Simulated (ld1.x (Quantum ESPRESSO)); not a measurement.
**Pseudopotential generation for europium: PAW, PBE**

Aim: build the potential from the settings below, then test how well it stands in for the atom: other configurations, scattering, ghost states and the plane-wave cutoff that it needs.

The numbers are computed with ld1.x (Quantum ESPRESSO) 7.5 (PBE, scalar-relativistic, spin-unpolarised reference atom).

## Step 1: Starting point

Typed settings, in words:

* element: europium (Eu, Z = 63)
* type: PAW
* frozen core: [Kr] 4d10
* valence charge: 17
* reference configuration: 4f7 5s2 5p6 5d0 6s2 6p0
* partial waves: 5s (bound): rcut 2.15, rcutus 2.30 bohr; 6s (bound): rcut 2.15, rcutus 2.30 bohr; 5p (bound): rcut 2.15, rcutus 2.40 bohr; 6p (bound, empty): rcut 2.15, rcutus 2.40 bohr; 5d (bound, empty): rcut 1.85, rcutus 2.50 bohr; 5d channel at 2.3 Ry: rcut 1.85, rcutus 2.50 bohr; 4f (bound): rcut 0.90, rcutus 1.05 bohr; 4f channel at 0.25 Ry: rcut 0.90, rcutus 1.05 bohr
* local potential: all-electron potential smoothed inside 1.25 bohr (lloc = -1)
* core correction: Bessel-smoothed model core inside 0.90 bohr
* augmentation charge: GAUSS, radius 0.90 bohr

The outer shells as boxes (Hund's rule for the drawing; the calculation is spin-unpolarised):

```
[Kr] core
4d [↑↓][↑↓][↑↓][↑↓][↑↓]
4f [↑ ][↑ ][↑ ][↑ ][↑ ][↑ ][↑ ]
5s [↑↓]
5p [↑↓][↑↓][↑↓]
5d [  ][  ][  ][  ][  ]
6s [↑↓]
6p [  ][  ][  ]
```

An earlier all-electron run gives the scale for the radii.

All-electron outer shells of the reference configuration (PBE, scalar-relativistic, ld1.x):

```tsv
shell	level (eV)	outermost node (bohr)	outermost maximum (bohr)
4p	-258.32	0.30	0.55
4d	-134.83	0.27	0.57
5s	-44.66	0.67	1.23
5p	-23.77	0.72	1.41
6s	-3.62	1.67	3.60
4f	-2.72	–	0.60
5d	-1.56	0.82	2.16
6p	-1.20	2.02	4.93
```

## Step 2: Generating the potential

The input, Eu.in:

```
 &input
   title='Eu', zed=63., rel=1, dft='PBE', iswitch=3,
   config='[Xe] 4f7 5d0 6s2 6p0',
   nld=4, rlderiv=2.70, eminld=-5.0, emaxld=5.0, deld=0.02
 /
 &inputp
   pseudotype=3, lpaw=.true., tm=.true., lloc=-1, rcloc=1.25,
   nlcc=.true., new_core_ps=.true., rcore=0.90,
   which_augfun='GAUSS', rmatch_augfun=0.90,
   file_pseudopw='Eu.UPF', file_wfcaegen='ae.wfc', file_wfcncgen='nc.wfc', file_beta='beta', file_chi='chi', file_wfcusgen='us.wfc'
 /
8
5S  1  0   2.00   0.00  2.15  2.30  0.0
6S  2  0   2.00   0.00  2.15  2.30  0.0
5P  2  1   6.00   0.00  2.15  2.40  0.0
6P  3  1   0.00   0.00  2.15  2.40  0.0
5D  3  2   0.00   0.00  1.85  2.50  0.0
5D  3  2   0.00   2.30  1.85  2.50  0.0
4F  4  3   7.00   0.00  0.90  1.05  0.0
4F  4  3   0.00   0.25  0.90  1.05  0.0
 &test
   configts(1)='4f7 5s2 5p6 5d0 6s2 6p0'
 /
```

Command:

```console
$ ld1.x < Eu.in > Eu.out
```

The output, Eu.out (without the banner and most projector matrices):

```text
     Program LD1 v.7.5
     --------------------------- All-electron run ----------------------------

     Eu
     scalar relativistic calculation

     atomic number is 63.00
     dft =PBE   lsd =0 sic =0 latt =0  beta=0.20 tr2=1.0E-14
     Exchange-correlation= PBE
                           (   1   4   3   4   0   0   0)
     mesh =1261 r(mesh) = 100.16965 a.u. xmin = -7.00 dx = 0.01250
     1 Ry =  13.60569312 eV, c = 137.03599908

     n l     nl                  e(Ry)          e(Ha)          e(eV)
     1 0     1S 1( 2.00)     -3555.2366     -1777.6183    -48371.4578
     2 0     2S 1( 2.00)      -583.8115      -291.9057     -7943.1601
     2 1     2P 1( 6.00)      -520.1192      -260.0596     -7076.5819
     3 0     3S 1( 2.00)      -128.4701       -64.2351     -1747.9252
     3 1     3P 1( 6.00)      -108.6520       -54.3260     -1478.2859
     4 0     4S 1( 2.00)       -25.5039       -12.7520      -346.9986
     4 1     4P 1( 6.00)       -18.9862        -9.4931      -258.3200
     3 2     3D 1(10.00)       -82.1721       -41.0860     -1118.0082
     5 0     5S 1( 2.00)        -3.2828        -1.6414       -44.6643
     5 1     5P 1( 6.00)        -1.7473        -0.8736       -23.7732
     4 2     4D 1(10.00)        -9.9095        -4.9548      -134.8257
     4 3     4F 1( 7.00)        -0.1997        -0.0998        -2.7164
     5 2     5D 1( 0.00)        -0.1144        -0.0572        -1.5568
     6 0     6S 1( 2.00)        -0.2663        -0.1331        -3.6227
     6 1     6P 1( 0.00)        -0.0879        -0.0440        -1.1962

     final scf error:  7.6E-16 reached in  30 iterations

     Etot =  -21688.134433 Ry,  -10844.067217 Ha, -295082.101508 eV

     Ekin =   23237.148930 Ry,   11618.574465 Ha,  316157.517392 eV
     Encl =  -52865.583343 Ry,  -26432.791672 Ha, -719272.903739 eV
     Eh   =    8424.299131 Ry,    4212.149565 Ha,  114618.428746 eV
     Exc  =    -483.999150 Ry,    -241.999575 Ha,   -6585.143907 eV

     normalization and overlap integrals

     s(1S/1S) =  1.000000  <r> =   0.0223  <r2> =    0.0007  r(max) =   0.0142
     s(2S/2S) =  1.000000  <r> =   0.0951  <r2> =    0.0107  r(max) =   0.0806
     s(2P/2P) =  1.000000  <r> =   0.0839  <r2> =    0.0086  r(max) =   0.0652
     s(3S/3S) =  1.000000  <r> =   0.2495  <r2> =    0.0711  r(max) =   0.2275
     s(3P/3P) =  1.000000  <r> =   0.2480  <r2> =    0.0713  r(max) =   0.2247
     s(4S/4S) =  1.000000  <r> =   0.5660  <r2> =    0.3615  r(max) =   0.5256
     s(4P/4P) =  1.000000  <r> =   0.5994  <r2> =    0.4086  r(max) =   0.5526
     s(3D/3D) =  1.000000  <r> =   0.2259  <r2> =    0.0600  r(max) =   0.1839
     s(5S/5S) =  1.000000  <r> =   1.3808  <r2> =    2.1470  r(max) =   1.2298
     s(5P/5P) =  1.000000  <r> =   1.6302  <r2> =    3.0277  r(max) =   1.4111
     s(4D/4D) =  1.000000  <r> =   0.6541  <r2> =    0.4967  r(max) =   0.5737
     s(4F/4F) =  1.000000  <r> =   0.9778  <r2> =    1.3493  r(max) =   0.5956
     s(5D/5D) =  1.000000  <r> =   3.3753  <r2> =   14.4915  r(max) =   2.1584
     s(6S/6S) =  1.000000  <r> =   4.2666  <r2> =   20.7166  r(max) =   3.6034
     s(6P/6P) =  1.000000  <r> =   6.0331  <r2> =   41.9713  r(max) =   4.9252

     ------------------------ End of All-electron run ------------------------

     --------------------- Generating PAW atomic setup --------------------

      Generating local potential from pseudized AE potential:
      Matching radius rcloc =   1.2500

      Local pseudo, rcloc= 1.261 Estimated cut-off energy=    15.58 Ry

      Computing core charge for nlcc:

       r > 0.91 : true rho core
      Core charge pseudized with two Bessel functions
      Integrated core pseudo-charge :  24.09
      Wfc-us  5S rcutus= 2.298  Estimated cut-off energy=    10.54 Ry
      Wfc-us  6S rcutus= 2.298  Estimated cut-off energy=    21.30 Ry
      Wfc-us  5P rcutus= 2.415  Estimated cut-off energy=    14.45 Ry
      Wfc-us  6P rcutus= 2.415  Estimated cut-off energy=    26.05 Ry
      Wfc-us  5D rcutus= 2.477  Estimated cut-off energy=    18.26 Ry
      Wfc-us  5D rcutus= 2.477  Estimated cut-off energy=    32.01 Ry
      Wfc-us  4F rcutus= 1.059  Estimated cut-off energy=   139.75 Ry
      Wfc-us  4F rcutus= 1.059  Estimated cut-off energy=   142.24 Ry

     Required augmentation: GAUSS   radius:    0.900000
     Message from routine us2paw:
     GAUSS augmentation functions are ususally harder than BESSEL; use BESSEL instead unless you have discontinuity in local potential

     Estimated PAW energy = -641.978197 Ryd

     The PAW screened D coefficients
    12.38055     6.82536     0.00000     0.00000     0.00000     0.00000
     0.00000     0.00000
     6.82536     3.55373     0.00000     0.00000     0.00000     0.00000
     0.00000     0.00000
     0.00000     0.00000     2.14020     1.11690     0.00000     0.00000
     0.00000     0.00000
     0.00000     0.00000     1.11690     0.45032     0.00000     0.00000
     0.00000     0.00000
     0.00000     0.00000     0.00000     0.00000     0.22815     0.48211
     0.00000     0.00000
     0.00000     0.00000     0.00000     0.00000     0.48211     0.73523
     0.00000     0.00000
     0.00000     0.00000     0.00000     0.00000     0.00000     0.00000
    -4.12707    -2.48992
     0.00000     0.00000     0.00000     0.00000     0.00000     0.00000
    -2.48992    -1.50022

     The PAW descreened D coefficients (US)
    -2.92522    -3.67349     0.00000     0.00000     0.00000     0.00000
     0.00000     0.00000
    -3.67349    -2.34025     0.00000     0.00000     0.00000     0.00000
     0.00000     0.00000
     0.00000     0.00000     2.15467    -1.52204     0.00000     0.00000
     0.00000     0.00000
     0.00000     0.00000    -1.52204    -1.02570     0.00000     0.00000
     0.00000     0.00000
     0.00000     0.00000     0.00000     0.00000     0.20135    -0.85622
     0.00000     0.00000
     0.00000     0.00000     0.00000     0.00000    -0.85622    -3.14580
     0.00000     0.00000
     0.00000     0.00000     0.00000     0.00000     0.00000     0.00000
     4.01491     2.62891
     0.00000     0.00000     0.00000     0.00000     0.00000     0.00000
     2.62891     1.71743

     ------------------- End of pseudopotential generation -------------------

     [... the all-electron block is printed once more ...]


     Computing logarithmic derivative in   2.68622
     Computing logarithmic derivative in   2.68622
     Computing the partial wave expansion
     R is outside the sphere for l=    0 j= 0.00
     R is outside the sphere for l=    0 j= 0.00
     R is outside the sphere for l=    1 j= 0.00
     R is outside the sphere for l=    1 j= 0.00
     R is outside the sphere for l=    2 j= 0.00
     R is outside the sphere for l=    2 j= 0.00
     R is outside the sphere for l=    3 j= 0.00
     R is outside the sphere for l=    3 j= 0.00

     ---------------------- Testing the pseudopotential ----------------------

     Eu
     scalar relativistic calculation

     atomic number is 63.00   valence charge is 17.00
     dft = SLA  PW   PBX  PBC   lsd =0 sic =0 latt =0  beta=0.20 tr2=1.0E-14
     mesh =1261 r(mesh) = 100.16965 xmin = -7.00 dx = 0.01250

     n l     nl             e AE (Ry)        e PS (Ry)    De AE-PS (Ry)
     4 3     4F   1( 7.00)       -0.19965       -0.19971        0.00005
     1 0     5S   1( 2.00)       -3.28277       -3.28283        0.00006
     2 1     5P   1( 6.00)       -1.74730       -1.74735        0.00006
     3 2     5D   1( 0.00)       -0.11443       -0.11447        0.00004
     2 0     6S   1( 2.00)       -0.26626       -0.26629        0.00003
     3 1     6P   1( 0.00)       -0.08792       -0.08794        0.00003

     eps = 2.1E-15  iter = 23

     Etot =  -21688.134433 Ry,  -10844.067217 Ha, -295082.101508 eV
     Etotps =  -641.978135 Ry,    -320.989067 Ha,   -8734.557496 eV

     Ekin =     369.550315 Ry,     184.775157 Ha,    5027.988178 eV
     Encl =    -704.763930 Ry,    -352.381965 Ha,   -9588.801754 eV
     Ehrt =     177.234638 Ry,      88.617319 Ha,    2411.400093 eV
     Ecxc =    -483.999158 Ry,    -241.999579 Ha,   -6585.144013 eV
     (Ecc =     -82.203686 Ry,     -41.101843 Ha,   -1118.438120 eV)

     ---------------------- End of pseudopotential test ----------------------
```

Wall time 1.9 s (1 thread of Neoverse-V2, shared host). This counts the later configuration tests of the new file too.

Partial waves on a coarse radial grid (AE all-electron, PS pseudo):

```tsv
r (bohr)	6p AE	6p PS	4f AE	4f PS
0.125	-0.0374	-0.0102	0.1207	0.0039
0.250	-0.0310	-0.0391	0.5088	0.0541
0.375	0.0755	-0.0827	0.8388	0.2142
0.500	0.0987	-0.1346	0.9984	0.4785
0.625	0.0483	-0.1874	1.0234	0.7439
0.750	-0.0268	-0.2341	0.9752	0.8909
0.875	-0.0951	-0.2686	0.8958	0.8888
1.000	-0.1440	-0.2868	0.8079	0.8082
1.125	-0.1709	-0.2873	0.7222	0.7222
1.250	-0.1781	-0.2707	0.6429	0.6429
1.375	-0.1693	-0.2399	0.5712	0.5712
1.500	-0.1485	-0.1988	0.5073	0.5073
1.625	-0.1193	-0.1519	0.4509	0.4509
1.750	-0.0845	-0.1031	0.4011	0.4011
1.875	-0.0465	-0.0554	0.3574	0.3574
2.000	-0.0071	-0.0102	0.3191	0.3191
2.125	0.0327	0.0320	0.2855	0.2855
2.250	0.0717	0.0716	0.2561	0.2561
2.375	0.1094	0.1094	0.2302	0.2302
2.500	0.1453	0.1453	0.2075	0.2075
2.625	0.1793	0.1793	0.1874	0.1874
2.750	0.2112	0.2112	0.1698	0.1698
2.875	0.2409	0.2409	0.1541	0.1541
3.000	0.2684	0.2684	0.1403	0.1403
3.125	0.2937	0.2937	0.1280	0.1280
3.250	0.3169	0.3169	0.1171	0.1171
```

## Step 3: Transferability test

The input, Eu.test.in:

```
 &input
   title='Eu', zed=63., rel=1, dft='PBE', iswitch=2,
   config='[Xe] 4f7 5d0 6s2 6p0'
 /
 &test
   file_pseudo='Eu.UPF', nconf=8,
   configts(1)='4f7 5s2 5p6 5d0 6s2 6p0',
   configts(2)='4f7 5s2 5p6 5d0 6s1 6p0',
   configts(3)='4f7 5s2 5p6 5d0 6s0 6p0',
   configts(4)='4f6 5s2 5p6 5d0 6s0 6p0',
   configts(5)='4f7 5s2 5p6 5d1 6s1 6p0',
   configts(6)='4f6 5s2 5p6 5d1 6s2 6p0',
   configts(7)='4f7 5s2 5p5 5d0 6s2 6p0',
   configts(8)='4f5 5s2 5p6 5d0 6s0 6p0'
 /
```

Command:

```console
$ ld1.x < Eu.test.in > Eu.test.out
```

Eu.test.out, the pseudopotential blocks:

```text
     ---------------------- Testing the pseudopotential ----------------------

     Eu
     scalar relativistic calculation

     atomic number is 63.00   valence charge is 17.00
     dft =SLA  PW   PBX  PBC   lsd =0 sic =0 latt =0  beta=0.20 tr2=1.0E-14
     mesh =1261 r(mesh) = 100.16965 xmin = -7.00 dx = 0.01250

     n l     nl             e AE (Ry)        e PS (Ry)    De AE-PS (Ry)
     4 3     4F   1( 7.00)       -0.19965       -0.19971        0.00005
     1 0     5S   1( 2.00)       -3.28277       -3.28283        0.00006
     2 1     5P   1( 6.00)       -1.74730       -1.74735        0.00006
     3 2     5D   1( 0.00)       -0.11443       -0.11447        0.00004
     2 0     6S   1( 2.00)       -0.26626       -0.26629        0.00003
     3 1     6P   1( 0.00)       -0.08792       -0.08794        0.00003

     eps = 3.1E-15  iter = 18

     Etot =  -21688.134426 Ry,  -10844.067213 Ha, -295082.101416 eV
     Etotps =  -641.978134 Ry,    -320.989067 Ha,   -8734.557481 eV

     Ekin =     369.550343 Ry,     184.775172 Ha,    5027.988561 eV
     Encl =    -704.763957 Ry,    -352.381979 Ha,   -9588.802126 eV
     Ehrt =     177.234639 Ry,      88.617319 Ha,    2411.400108 eV
     Ecxc =    -483.999159 Ry,    -241.999579 Ha,   -6585.144023 eV
     (Ecc =     -82.203686 Ry,     -41.101843 Ha,   -1118.438120 eV)

     ---------------------- End of pseudopotential test ----------------------

     ---------------------- Testing the pseudopotential ----------------------

     Eu
     [...]
     n l     nl             e AE (Ry)        e PS (Ry)    De AE-PS (Ry)
     4 3     4F   1( 7.00)       -0.65419       -0.64732       -0.00687  !
     1 0     5S   1( 2.00)       -3.74202       -3.74329        0.00127
     2 1     5P   1( 6.00)       -2.20537       -2.20416       -0.00121
     3 2     5D   1( 0.00)       -0.52385       -0.52330       -0.00055
     2 0     6S   1( 1.00)       -0.62670       -0.62795        0.00125
     3 1     6P   1( 0.00)       -0.39243       -0.39293        0.00050

     eps = 6.0E-15  iter = 29

     Etot =  -21687.692061 Ry,  -10843.846031 Ha, -295076.082731 eV
     Etotps =  -641.535096 Ry,    -320.767548 Ha,   -8728.529644 eV
     dEtot_ae =       0.442365 Ry
     dEtot_ps =       0.443038 Ry,   Delta E=      -0.000673 Ry

     [...]
     ---------------------- End of pseudopotential test ----------------------

     ---------------------- Testing the pseudopotential ----------------------

     Eu
     [...]
     n l     nl             e AE (Ry)        e PS (Ry)    De AE-PS (Ry)
     4 3     4F   1( 7.00)       -1.18690       -1.16633       -0.02058  !
     1 0     5S   1( 2.00)       -4.28010       -4.28351        0.00341
     2 1     5P   1( 6.00)       -2.73905       -2.73606       -0.00300
     3 2     5D   1( 0.00)       -1.00115       -1.00028       -0.00087
     2 0     6S   1( 0.00)       -1.02646       -1.03231        0.00586  !
     3 1     6P   1( 0.00)       -0.72712       -0.73222        0.00510  !

     eps = 2.0E-15  iter = 37

     Etot =  -21686.866256 Ry,  -10843.433128 Ha, -295064.847080 eV
     Etotps =  -640.705933 Ry,    -320.352967 Ha,   -8717.248312 eV
     dEtot_ae =       1.268170 Ry
     dEtot_ps =       1.272200 Ry,   Delta E=      -0.004030 Ry

     [...]
     ---------------------- End of pseudopotential test ----------------------
```

5 tests gave no usable energy difference (4f6 5s2 5p6 5d0 6s0 6p0; 4f7 5s2 5p6 5d1 6s1 6p0; 4f6 5s2 5p6 5d1 6s2 6p0; 4f7 5s2 5p5 5d0 6s2 6p0; others); the test run stopped with "negative rho".

Energies count from the reference configuration 4f7 5s2 5p6 5d0 6s2 6p0; the error is all-electron less pseudo.

```csv
valence configuration,charge,ΔE all-electron (eV),error AE − PS (meV)
4f7 5s2 5p6 5d0 6s1 6p0,+1,6.019,-9.2
4f7 5s2 5p6 5d0 6s0 6p0,+2,17.254,-55
```

## Step 4: Does it scatter like the atom?

Taken from the files of the generation run. The phase is arctan(r·u′/u) with u = r·R, unwrapped, with energies in Ry. A pole is an energy at which the radial function vanishes at the test radius. The pseudo phase is shifted by a multiple of π to meet the all-electron one at the reference energy. Levels narrower than the energy grid can be missing from the poles. Left out: p, where the overlap operator is not positive , so their phases aren't trusted. The last column is the largest difference on the grid between −1 and +1 Ry.

```tsv
channel	radius (bohr)	reference (Ry)	poles AE	poles PS	window around the reference with phases within 0.05 rad (Ry)	largest difference near zero (rad)
s	2.69	-0.27	-3.15, 3.89	-3.15, 4.32	the whole range	0.021
d	2.69	-0.11	1.10	1.10	the whole range	0.000
f	2.69	-0.20	-0.14, 4.26	-0.14, 4.26	the whole range	0.000
```

Phases (rad) along the scan:

```tsv
E (Ry)	s AE	s PS	d AE	d PS
-5.00	1.368	1.370	1.399	1.399
-4.48	1.342	1.344	1.389	1.389
-3.96	1.285	1.287	1.376	1.376
-3.44	0.511	0.518	1.359	1.360
-2.92	-1.686	-1.685	1.338	1.338
-2.40	-1.770	-1.768	1.309	1.309
-1.88	-1.823	-1.822	1.265	1.265
-1.36	-1.883	-1.882	1.188	1.188
-0.84	-1.973	-1.972	1.014	1.014
-0.32	-2.139	-2.139	0.320	0.320
0.20	-2.541	-2.539	-1.105	-1.105
0.72	-3.492	-3.473	-1.466	-1.466
1.24	-4.178	-4.159	-1.598	-1.598
1.76	-4.434	-4.417	-1.682	-1.682
2.28	-4.553	-4.537	-1.762	-1.762
2.80	-4.624	-4.607	-1.865	-1.865
3.32	-4.672	-4.653	-2.055	-2.055
3.84	-4.709	-4.687	-2.581	-2.578
4.36	-4.741	-4.715	-3.742	-3.736
4.88	-4.770	-4.738	-4.281	-4.278
```

## Step 5: Plane-wave convergence, by spherical Bessel functions

This step uses the generator's waves and projectors in a separate script. Basis: spherical Bessel functions vanishing at 20 bohr, q² up to the cutoff; potential fixed at the reference.

No cutoffs are read. The overlap operator is not positive in p (lowest eigenvalue -0.175), so the test is not defined there. Ghost test: ghost state, bound below the all-electron valence or empty levels of the same l: s at -97.2 eV (p not tested).

## Step 6: What came out

| quantity | value |
| --- | --- |
| cutoffs | not determined |
| bound ghosts | s at -97.16 eV |
| largest test error (AE − PS) | -55 meV, for 4f7 5s2 5p6 5d0 6s0 6p0 (5 tests unsolved) |
| largest phase difference near zero energy, channels read | 0.021 rad |
| lowest eigenvalue of the overlap (Bessel basis) | -0.175 (p) |

In words: A bound ghost (s) makes it unfit for use: electrons can fall into a state that the atom doesn't have. The overlap operator is not positive definite in p, so a plane-wave run would break down once the basis is large enough. By total energies transferability is fair where solved: the largest error is 55 meV on 17.3 eV, for 4f7 5s2 5p6 5d0 6s0 6p0. The test run broke off, so later configurations gave nothing; the verdict rests on few tests. No cutoffs are read. Near zero energy the phases of the channels with partial waves that could be evaluated agree within 0.021 rad.
